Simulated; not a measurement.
**F started in the widest void in perovskite SrZrO3, 41 atoms, charge +1**

How does the host give way around this defect, and what happens to the levels at the gap? The levels of theory are PBEsol and HSE06.

Method: density functional theory, PAW datasets, plane waves.

### Step 1. The system as built

41 atoms (8 Sr, 8 Zr, 24 O, 1 F); a = 8.260 Å, b = 8.260 Å, c = 8.260 Å, α = 90.00°, β = 90.00°, γ = 90.00°. All atoms were shaken off their sites by about 0.02 Å along each axis. Defect site 1: (0.500, 0.750, 0.500).

The runs, in order: (2) PBEsol relaxation at the single k point (¼, ¼, ¼), on 8 threads of Intel Xeon 6975P-C; (3) HSE06 single point at the single k point (¼, ¼, ¼), on 8 threads of Intel Xeon 6975P-C.

### Step 2. Relaxing the atoms with PBEsol

The input, in.yaml:

```yaml
crystal:
  lattice:
    - [8.260000, 0.000000, 0.000000]
    - [0.000000, 8.260000, 0.000000]
    - [0.000000, 0.000000, 8.260000]
  atoms:
    - { symbol: Sr, position: [0.000071, 0.999613, 0.999526] }
    - { symbol: Sr, position: [0.002801, 0.002426, 0.502018] }
    - { symbol: Sr, position: [0.997009, 0.499737, 0.001173] }
    - { symbol: Sr, position: [0.000045, 0.500690, 0.496405] }
    - { symbol: Sr, position: [0.496335, 0.997083, 0.002536] }
    - { symbol: Sr, position: [0.501599, 0.996555, 0.501514] }
    - { symbol: Sr, position: [0.507517, 0.500046, 0.001961] }
    - { symbol: Sr, position: [0.495890, 0.503352, 0.501515] }
    - { symbol: Zr, position: [0.246260, 0.248469, 0.246476] }
    - { symbol: Zr, position: [0.248946, 0.250824, 0.751723] }
    - { symbol: Zr, position: [0.252048, 0.752400, 0.245904] }
    - { symbol: Zr, position: [0.249481, 0.752320, 0.744749] }
    - { symbol: Zr, position: [0.752660, 0.250528, 0.250337] }
    - { symbol: Zr, position: [0.749380, 0.253159, 0.745328] }
    - { symbol: Zr, position: [0.751307, 0.753127, 0.251245] }
    - { symbol: Zr, position: [0.748414, 0.745273, 0.752841] }
    - { symbol: O, position: [0.248146, 0.255773, 0.997093] }
    - { symbol: O, position: [0.253310, 0.247953, 0.497973] }
    - { symbol: O, position: [0.245832, 0.752203, 0.000954] }
    - { symbol: O, position: [0.248863, 0.748562, 0.503001] }
    - { symbol: O, position: [0.745865, 0.249833, 0.001970] }
    - { symbol: O, position: [0.750705, 0.249876, 0.500341] }
    - { symbol: O, position: [0.747997, 0.754606, 0.997085] }
    - { symbol: O, position: [0.748112, 0.753919, 0.499770] }
    - { symbol: O, position: [0.002876, 0.250630, 0.251476] }
    - { symbol: O, position: [0.002591, 0.250901, 0.747246] }
    - { symbol: O, position: [0.999767, 0.752421, 0.250655] }
    - { symbol: O, position: [0.001835, 0.749123, 0.754033] }
    - { symbol: O, position: [0.504716, 0.250135, 0.251280] }
    - { symbol: O, position: [0.502959, 0.248502, 0.747562] }
    - { symbol: O, position: [0.501313, 0.744399, 0.252361] }
    - { symbol: O, position: [0.499558, 0.751763, 0.748546] }
    - { symbol: O, position: [0.252469, 0.000760, 0.253777] }
    - { symbol: O, position: [0.251363, 0.000183, 0.751473] }
    - { symbol: O, position: [0.252492, 0.500627, 0.250544] }
    - { symbol: O, position: [0.247897, 0.499701, 0.751378] }
    - { symbol: O, position: [0.751517, 0.999718, 0.243323] }
    - { symbol: O, position: [0.755079, 0.000154, 0.751191] }
    - { symbol: O, position: [0.748766, 0.501263, 0.250183] }
    - { symbol: O, position: [0.749387, 0.500065, 0.751892] }
    - { symbol: F, position: [0.503375, 0.750630, 0.499057] }
  symmetry: { detect: false }
kpoints:
  mp_grid: { grid: [1, 1, 1], shift: [0.25, 0.25, 0.25] }
hamiltonian:
  xc: pbesol
total_charge: 1
scf:
  occupations: { method: fermi_dirac, width: 0.01 }
relax:
  f_tol: 0.03
  max_steps: 80
  escape_saddle: false
  adjacent_minimum: "off"
output:
  forces: true
  eigenvalues: true
  populations: true
  charged_corrections: { epsilon: 30 }
```

The run is started by

```sh
> dft run in.yaml --threads 8 --pin off --max-ram 17100MiB --runs-dir r --events-out ev --progress --plain
```

Output:

```text
Pseudopotentials: kind: paw
Functional definition: PBEsol
  exchange = pbesol_x
  correlation = pbesol_c
Crystal: 41 atoms, lattice volume = 563.560 Å³
Basis set: ecut = 420 eV, 11067 PW (Γ), exchange–correlation on 120×120×120 points (8 copies of the dense FFT grid, shifted against one another)
Bands: 204, of which v1, the nominal top of the filled ones, is band 163 counted from 1 (162 counted from 0)
Symmetry: 1 space group operations
k-points: 1
Non-local potential: Sr, projectors of the file, l = 0: 3, l = 1: 2, l = 2: 2
Non-local potential: Zr, projectors of the file, l = 0: 3, l = 1: 2, l = 2: 2, l = 3: 2
Non-local potential: O, projectors of the file, l = 0: 2, l = 1: 2, l = 2: 1
Non-local potential: F, projectors of the file, l = 0: 2, l = 1: 2, l = 2: 1
PAW form: soft (Blöchl's): semilocal exchange-correlation on the pseudo side does not see the compensation charge
PAW frozen core: Sr, regenerated for the run's functional, and the local potential with it (the file was generated under x = pbe(κ = 0.804, μ = 0.2195149727645171), c = pbe(β = 0.06672455060314922))
PAW frozen core: Zr, regenerated for the run's functional, and the local potential with it (the file was generated under x = pbe(κ = 0.804, μ = 0.2195149727645171), c = pbe(β = 0.06672455060314922))
PAW frozen core: O, regenerated for the run's functional, and the local potential with it (the file was generated under x = pbe(κ = 0.804, μ = 0.2195149727645171), c = pbe(β = 0.06672455060314922))
PAW frozen core: F, regenerated for the run's functional, and the local potential with it (the file was generated under x = pbe(κ = 0.804, μ = 0.2195149727645171), c = pbe(β = 0.06672455060314922))
PAW one-centre angular grid: Sr, 110 points (default); XC on 64 Gauss nodes
PAW one-centre angular grid: Zr, 590 points (default); XC on 64 Gauss nodes
PAW one-centre angular grid: O, 110 points (default); XC on 64 Gauss nodes
PAW one-centre angular grid: F, 110 points (default); XC on 64 Gauss nodes
Initial density: superposition of atomic densities (neutral atoms scaled as one to the charged cell's electrons: chi_scale 0, normalization atom), corrected by the library's trained network
Initial wavefunctions: pseudopotential atomic-orbital guess
Functional: x = pbesol(κ = 0.804, μ = 0.12345679012345678), c = pbesol(β = 0.046)
SCF iter   1: F=—  HF=-75303.703001 eV  |F-HF|=—  |Δ(HF+E_count)|=         —  Δρ=3.20e-2  dr2=6.31e0  ethr=1.77e-3  ⟨swp⟩=9.0  Hψ=1037  notcnv=0  defer=12
preconditioner: auto → Resta (q_TF=auto, 2.490 Å⁻¹)  ε∞=3.8  [insulator: Δε(μ)=0.132 eV  Ē_g=16.042 eV  σ=0.010 eV  W_gap=1.00  n_scr=146 (ndim 8)  ℏωp=26.8 eV  f_vac=0.003  D(μ)=0.55/eV (n_scr^D=0)  ε∞_Penn≈3.8]
SCF iter   2: F=—  HF=-75302.548721 eV  |F-HF|=—  |Δ(HF+E_count)|=    1.15e0  Δρ=9.53e-3  dr2=1.00e0  ethr=1.77e-3  ⟨swp⟩=2.0  Hψ=365  notcnv=0  defer=34
SCF iter   3: F=—  HF=-75302.790806 eV  |F-HF|=—  |Δ(HF+E_count)|=   2.42e-1  Δρ=3.54e-2  dr2=1.12e1  ethr=3.08e-4  ⟨swp⟩=3.0  Hψ=321  notcnv=0  defer=34  recentre
SCF iter   4: F=—  HF=-75302.454945 eV  |F-HF|=—  |Δ(HF+E_count)|=   3.36e-1  Δρ=2.11e-2  dr2=2.74e0  ethr=3.08e-4  ⟨swp⟩=2.0  Hψ=248  notcnv=0  defer=34
SCF iter   5: F=—  HF=-75302.406380 eV  |F-HF|=—  |Δ(HF+E_count)|=   4.86e-2  Δρ=1.25e-2  dr2=9.83e-1  ethr=3.08e-4  ⟨swp⟩=1.0  Hψ=235  notcnv=0  defer=34
SCF iter   6: F=—  HF=-75302.374187 eV  |F-HF|=—  |Δ(HF+E_count)|=   3.22e-2  Δρ=5.83e-3  dr2=2.18e-1  ethr=3.02e-4  ⟨swp⟩=1.0  Hψ=170  notcnv=0  defer=34
SCF iter   7: F=—  HF=-75302.370477 eV  |F-HF|=—  |Δ(HF+E_count)|=   3.71e-3  Δρ=4.38e-3  dr2=1.65e-1  ethr=6.68e-5  ⟨swp⟩=2.0  Hψ=171  notcnv=0  defer=34
SCF iter   8: F=—  HF=-75302.379266 eV  |F-HF|=—  |Δ(HF+E_count)|=   8.79e-3  Δρ=6.64e-3  dr2=3.81e-1  ethr=5.05e-5  ⟨swp⟩=1.0  Hψ=170  notcnv=0  defer=34  recentre
SCF iter   9: F=—  HF=-75302.368405 eV  |F-HF|=—  |Δ(HF+E_count)|=   1.09e-2  Δρ=3.02e-3  dr2=8.12e-2  ethr=5.05e-5  ⟨swp⟩=1.0  Hψ=235  notcnv=0  defer=34
SCF iter  10: F=—  HF=-75302.367214 eV  |F-HF|=—  |Δ(HF+E_count)|=   1.19e-3  Δρ=1.38e-3  dr2=1.71e-2  ethr=2.49e-5  ⟨swp⟩=1.0  Hψ=170  notcnv=0  defer=34
SCF iter  11: F=—  HF=-75302.366251 eV  |F-HF|=—  |Δ(HF+E_count)|=   9.63e-4  Δρ=6.83e-4  dr2=3.94e-3  ethr=5.23e-6  ⟨swp⟩=1.0  Hψ=170  notcnv=0  defer=34
SCF iter  12: F=—  HF=-75302.366200 eV  |F-HF|=—  |Δ(HF+E_count)|=   5.07e-5  Δρ=2.70e-4  dr2=5.19e-4  ethr=1.21e-6  ⟨swp⟩=1.0  Hψ=170  notcnv=0  defer=34
SCF iter  13: F=—  HF=-75302.366194 eV  |F-HF|=—  |Δ(HF+E_count)|=   6.62e-6  Δρ=1.66e-4  dr2=1.54e-4  ethr=1.59e-7  ⟨swp⟩=1.0  Hψ=170  notcnv=0  defer=34
SCF iter  14: F=—  HF=-75302.366193 eV  |F-HF|=—  |Δ(HF+E_count)|=   7.40e-7  Δρ=1.40e-4  dr2=1.72e-4  ethr=4.71e-8  ⟨swp⟩=1.0  Hψ=170  notcnv=0  defer=34
SCF iter  15: F=-75302.366174 eV  HF=-75302.366191 eV  |F-HF|=1.70e-5  |Δ(HF+E_count)|=   2.25e-6  Δρ=4.48e-5  dr2=1.79e-5  ethr=6.90e-9  ⟨swp⟩=14.0  Hψ=1283  notcnv=0
SCF 1 converged in 15 iterations: F = -75302.366174 eV  dr2 = 1.79e-5
relax step   1: F+E_penalty+E_count = -75302.36617391 eV  Δ(F+E_penalty+E_count) = +0.000e0 eV  max|allowed force component| = 4.226e0 eV/Å  Δτ_max = 0.0000 Å  (15 SCF iters, dr2 threshold 2.25e-5 eV, accepted)
[... from here on, the SCF cycles and remarks between the steps are left out ...]
relax step   2: F+E_penalty+E_count = -75304.58871747 eV  Δ(F+E_penalty+E_count) = -2.223e0 eV  max|allowed force component| = 1.363e0 eV/Å  Δτ_max = 0.1901 Å  (8 SCF iters, dr2 threshold 1.00e-4 eV, accepted)
relax step   3: F+E_penalty+E_count = -75305.48542430 eV  Δ(F+E_penalty+E_count) = -8.967e-1 eV  max|allowed force component| = 1.036e0 eV/Å  Δτ_max = 0.1949 Å  (6 SCF iters, dr2 threshold 1.00e-4 eV, accepted)
relax step   4: F+E_penalty+E_count = -75306.21114710 eV  Δ(F+E_penalty+E_count) = -7.257e-1 eV  max|allowed force component| = 9.673e-1 eV/Å  Δτ_max = 0.1948 Å  (6 SCF iters, dr2 threshold 1.00e-4 eV, accepted)
relax step   5: F+E_penalty+E_count = -75306.71232650 eV  Δ(F+E_penalty+E_count) = -5.012e-1 eV  max|allowed force component| = 5.325e-1 eV/Å  Δτ_max = 0.2000 Å  (8 SCF iters, dr2 threshold 1.00e-4 eV, accepted)
relax step   6: F+E_penalty+E_count = -75306.90157406 eV  Δ(F+E_penalty+E_count) = -1.892e-1 eV  max|allowed force component| = 3.228e-1 eV/Å  Δτ_max = 0.1410 Å  (6 SCF iters, dr2 threshold 8.59e-5 eV, accepted)
relax step   7: F+E_penalty+E_count = -75307.18824889 eV  Δ(F+E_penalty+E_count) = -2.867e-1 eV  max|allowed force component| = 2.859e-1 eV/Å  Δτ_max = 0.2000 Å  (6 SCF iters, dr2 threshold 3.16e-5 eV, accepted)
relax step   8: F+E_penalty+E_count = -75307.31598999 eV  Δ(F+E_penalty+E_count) = -1.277e-1 eV  max|allowed force component| = 2.685e-1 eV/Å  Δτ_max = 0.1398 Å  (6 SCF iters, dr2 threshold 3.00e-5 eV, accepted)
relax step   9: F+E_penalty+E_count = -75307.43017491 eV  Δ(F+E_penalty+E_count) = -1.142e-1 eV  max|allowed force component| = 3.165e-1 eV/Å  Δτ_max = 0.1958 Å  (6 SCF iters, dr2 threshold 5.66e-5 eV, accepted)
relax step  10: F+E_penalty+E_count = -75307.56816494 eV  Δ(F+E_penalty+E_count) = -1.380e-1 eV  max|allowed force component| = 2.514e-1 eV/Å  Δτ_max = 0.1954 Å  (6 SCF iters, dr2 threshold 8.84e-5 eV, accepted)
relax step  11: F+E_penalty+E_count = -75307.59602443 eV  Δ(F+E_penalty+E_count) = -2.786e-2 eV  max|allowed force component| = 7.411e-1 eV/Å  Δτ_max = 0.1914 Å  (6 SCF iters, dr2 threshold 3.99e-5 eV, accepted)
relax step  12: F+E_penalty+E_count = -75307.68389754 eV  Δ(F+E_penalty+E_count) = -8.787e-2 eV  max|allowed force component| = 3.417e-1 eV/Å  Δτ_max = 0.2000 Å  (6 SCF iters, dr2 threshold 1.00e-4 eV, accepted)
relax step  13: F+E_penalty+E_count = -75307.69488489 eV  Δ(F+E_penalty+E_count) = -1.099e-2 eV  max|allowed force component| = 1.411e-1 eV/Å  Δτ_max = 0.0776 Å  (6 SCF iters, dr2 threshold 2.48e-5 eV, accepted)
relax step  14: F+E_penalty+E_count = -75307.69914854 eV  Δ(F+E_penalty+E_count) = -4.264e-3 eV  max|allowed force component| = 5.448e-2 eV/Å  Δτ_max = 0.0487 Å  (6 SCF iters, dr2 threshold 3.40e-6 eV, accepted)
relax step  15: F+E_penalty+E_count = -75307.70054732 eV  Δ(F+E_penalty+E_count) = -1.399e-3 eV  max|allowed force component| = 3.319e-2 eV/Å  Δτ_max = 0.0258 Å  (7 SCF iters, accepted)
relax step  16: F+E_penalty+E_count = -75307.70024159 eV  Δ(F+E_penalty+E_count) = +3.057e-4 eV  max|allowed force component| = 3.016e-2 eV/Å  Δτ_max = 0.0352 Å  (7 SCF iters, rejected (line search))
relax step  17: F+E_penalty+E_count = -75307.70127172 eV  Δ(F+E_penalty+E_count) = -7.244e-4 eV  max|allowed force component| = 9.758e-3 eV/Å  Δτ_max = 0.0107 Å  (6 SCF iters, accepted)
SCF converged after 6 iterations
Free energy (F): -75307.701272 eV
Harris-Foulkes:  -75307.701272 eV  (|F-HF|=8.32e-9)
Internal energy: -75307.701230 eV  (E = F + TS)
E sigma→0 (E₀):  -75307.701251 eV
Entropy (-TS):   -0.000042 eV (-0.001 meV/atom)
Fermi energy:    8.720605 eV
--- Per-component energies (eV) ---
  E_band       = -1358.693892
  E_kinetic    = 9030.661804
  E_local      = -18205.618070  (includes V_loc(G=0)·N_el)
  E_nonlocal   = 3471.610808
  E_hartree    = 5704.887506
  E_xc         = -4498.929103
  E_vxc        = -5179.461688  (∫ρ·V_xc dr)
  E_paw        = -48189.156954  (= ΣΔE_a)
  E_vpaw       = -1885.722465  (= ΣTr[D̂ρ^β])
  E_aug_tail   = 0.060716  (compensation charges beyond the density's cutoff)
  E_ewald      = -22624.507830
  E_core_change = 3.289895  (= ΣΔE_core)
  E_smearing   = -0.000042  (= −TS)
  E_closure    = -0.000000  (closes the sum)
  E_deformation_potential = 19.342732  (in the stress; not in F)
  Σ components = -75307.701272   (vs F -75307.701272, Δ=0.00e0)
--- Forces (eV/Å), atoms counted from 1 ---
  atom   1  Sr    -0.00220268     0.00406910     0.00389461
  atom   2  Sr    -0.00006372     0.00229085    -0.00309247
  atom   3  Sr     0.00039547    -0.00333522     0.00062739
  atom   4  Sr     0.00074348    -0.00259053    -0.00166790
  atom   5  Sr    -0.00034323     0.00270168    -0.00102217
  atom   6  Sr     0.00171497     0.00622198    -0.00031613
  atom   7  Sr     0.00355420     0.00104078     0.00294621
  atom   8  Sr    -0.00135381    -0.00654960    -0.00003996
  atom   9  Zr    -0.00065262    -0.00613460    -0.00553818
  atom  10  Zr     0.00499503    -0.00065684     0.00402966
  atom  11  Zr    -0.00111822     0.00827086    -0.00886269
  atom  12  Zr    -0.00033422     0.00069653    -0.00118126
  atom  13  Zr     0.00171561     0.00806603     0.00129252
  atom  14  Zr    -0.00682440    -0.00124575     0.00191209
  atom  15  Zr     0.00214316    -0.00722015     0.00359572
  atom  16  Zr     0.00441170     0.00369188    -0.00085625
  atom  17  O     -0.00030840     0.00208851     0.00270119
  atom  18  O     -0.00028136    -0.00143801     0.00263016
  atom  19  O     -0.00559201    -0.00023719     0.00155350
  atom  20  O     -0.00736718    -0.00104441     0.00463349
  atom  21  O     -0.00002365     0.00013032    -0.00140834
  atom  22  O     -0.00187957    -0.00129125     0.00061361
  atom  23  O      0.00185773    -0.00184345     0.00116616
  atom  24  O      0.00416231     0.00063358     0.00060054
  atom  25  O      0.00102123     0.00133247     0.00026981
  atom  26  O     -0.00083886     0.00039323    -0.00033924
  atom  27  O     -0.00153188    -0.00221702    -0.00149061
  atom  28  O     -0.00252534    -0.00143448     0.00066326
  atom  29  O     -0.00234819     0.00075518    -0.00157028
  atom  30  O      0.00089132     0.00102687     0.00197293
  atom  31  O      0.00808461     0.00254748     0.00309643
  atom  32  O      0.00043153    -0.00176368     0.00134418
  atom  33  O      0.00308217    -0.00431716     0.00080037
  atom  34  O      0.00153145     0.00128427    -0.00019890
  atom  35  O      0.00164579    -0.00066468    -0.00021414
  atom  36  O      0.00247336     0.00416064    -0.00112335
  atom  37  O     -0.00204536    -0.00064592    -0.00055450
  atom  38  O     -0.00004664    -0.00085950    -0.00032675
  atom  39  O     -0.00082319    -0.00076138     0.00049547
  atom  40  O     -0.00050701     0.00038394    -0.00113553
  atom  41  F     -0.00587362    -0.00551235    -0.00975482
  max |Σ_I F_I| component: 1.46e-4 eV/Å
--- Charged-cell corrections in eV (Makov–Payne, q = +1.000 e, ε = 30.000) ---
  F (periodic)     = -75307.701272  (uncorrected; the corrections below are reported, never added to it)
  E_corr1          = +0.082438  (monopole, q²α_M/2εL)
  F Makov-Payne    = -75307.618834  (F + E_corr1; no measured alignment; for a localised charge, not one spread in a band: unchecked)
--- Band table (eV) ---
  k-point 0: bands = [... 151 lower levels ..., "8.1062", "8.1537", "8.2016", "8.2142", "8.2748", "8.2969", "8.3755", "8.5171", "8.5494", "8.5754", "8.5939", "8.6283", "8.8125", "12.9205", "13.0080", "13.0819", "13.1710", "13.2463", "13.4739", "13.8845", "14.0173", "14.0557", "14.0881", "14.1496", ... 29 higher levels ...]
--- Relaxed structure (17 steps of the walk, 16 accepted, 0 SCFs on fresh bases) ---
  F+E_penalty+E_count = -75307.70127172 eV   max|allowed force component| = 9.758e-3 eV/Å
  atoms:
    - { symbol: Sr, position: [0.0020390735972690504, 0.9917003315244296, 1.0132597059993291] }
    - { symbol: Sr, position: [-0.0020177228920502796, 0.007342331750219197, 0.5158221210150604] }
[... 3 atoms left out ...]
    - { symbol: Sr, position: [0.5046465556680338, 1.0147689589725435, 0.518021734404643] }
[... 1 atom left out ...]
    - { symbol: Sr, position: [0.5031018053866109, 0.4578787989633346, 0.506665200411271] }
[... 3 atoms left out ...]
    - { symbol: Zr, position: [0.2520671244561903, 0.7511395164696077, 0.7501910226231873] }
[... 2 atoms left out ...]
    - { symbol: Zr, position: [0.7380273477835613, 0.748516198618386, 0.2552798660224856] }
[... 4 atoms left out ...]
    - { symbol: O, position: [0.1909350086425739, 0.7726374376822298, 0.5039360287503303] }
[... 3 atoms left out ...]
    - { symbol: O, position: [0.7875655252724398, 0.7800692911160046, 0.5048034378813647] }
[... 6 atoms left out ...]
    - { symbol: O, position: [0.5031787260471082, 0.7257800175972361, 0.14622949045939687] }
    - { symbol: O, position: [0.5008844027761046, 0.8052712570061732, 0.7597320759478597] }
[... 8 atoms left out ...]
    - { symbol: F, position: [0.48067320472330866, 0.7361376250440466, 0.42106736930454153] }
--- Löwdin populations: 41 sites ---
  site symbol       q [e]
     0     Sr      8.2576
     1     Sr      8.2563
     2     Sr      8.2586
     3     Sr      8.2572
     4     Sr      8.2581
     5     Sr      8.2554
     6     Sr      8.2560
     7     Sr      8.2566
     8     Zr     10.7634
     9     Zr     10.7745
    10     Zr     10.6980
    11     Zr     10.7322
    12     Zr     10.7644
    13     Zr     10.7756
    14     Zr     10.7061
    15     Zr     10.7411
    16      O      6.8389
    17      O      6.8666
    18      O      6.7357
    19      O      6.7956
    20      O      6.8355
    21      O      6.8779
    22      O      6.7265
    23      O      6.8104
    24      O      6.8402
    25      O      6.8216
    26      O      6.7517
    27      O      6.7440
    28      O      6.8502
    29      O      6.8990
    30      O      6.7511
    31      O      6.8401
    32      O      6.8287
    33      O      6.8448
    34      O      6.8355
    35      O      6.8526
    36      O      6.8273
    37      O      6.8488
    38      O      6.8417
    39      O      6.8540
    40      F      7.5519
  spilling = 0.008339 (of n_electrons = 326.000000)
```

Run time: 35 s. Hardware: 8 threads of Intel Xeon 6975P-C, shared host; peak memory 1.1 GiB.

Step by step:

```
accepted step  energy change (eV)  largest force component (eV/Å)  SCF cycles
            1               0.000                           4.226          15
            2              -2.223                           1.363           8
            3              -3.119                           1.036           6
            4              -3.845                           0.967           6
            5              -4.346                           0.533           8
            6              -4.535                           0.323           6
            7              -4.822                           0.286           6
            8              -4.950                           0.269           6
            9              -5.064                           0.316           6
           10              -5.202                           0.251           6
           11              -5.230                           0.741           6
           12              -5.318                           0.342           6
           13              -5.329                           0.141           6
           14              -5.333                           0.054           6
           15              -5.334                           0.033           7
           16              -5.335                           0.010           6
```

Largest shifts, less the median shift:

| atom | shift (Å) | dx | dy | dz |
| --- | --- | --- | --- | --- |
| O31 | 0.931 | 0.013 | -0.152 | -0.919 |
| F41 | 0.722 | -0.190 | -0.118 | -0.686 |
| O20 | 0.523 | -0.481 | 0.201 | -0.034 |
| O26 | 0.496 | -0.007 | 0.361 | -0.340 |
| O36 | 0.452 | 0.411 | 0.036 | -0.185 |
| O32 | 0.447 | 0.008 | 0.444 | 0.050 |
| O40 | 0.412 | -0.363 | 0.035 | -0.191 |
| O21 | 0.401 | 0.301 | 0.264 | -0.021 |

The shell about the placed atom F41 (Å):

| atom | before (Å) | after (Å) | own shift (Å) |
| --- | --- | --- | --- |
| Zr11 | 2.947 | 2.249 | 0.136 |
| O31 | 2.038 | 2.279 | 0.890 |
| Sr8 | 2.044 | 2.412 | 0.383 |
| Sr6 | 2.031 | 2.445 | 0.205 |
| O20 | 2.103 | 2.507 | 0.518 |
| Zr15 | 2.896 | 2.531 | 0.121 |
| O24 | 2.022 | 2.653 | 0.393 |
| O32 | 2.061 | 2.860 | 0.452 |

Top filled level 8.628 eV, lowest empty level 8.812 eV: 0.18 eV apart at the single k point (¼, ¼, ¼).

[end of part 1 of 2]
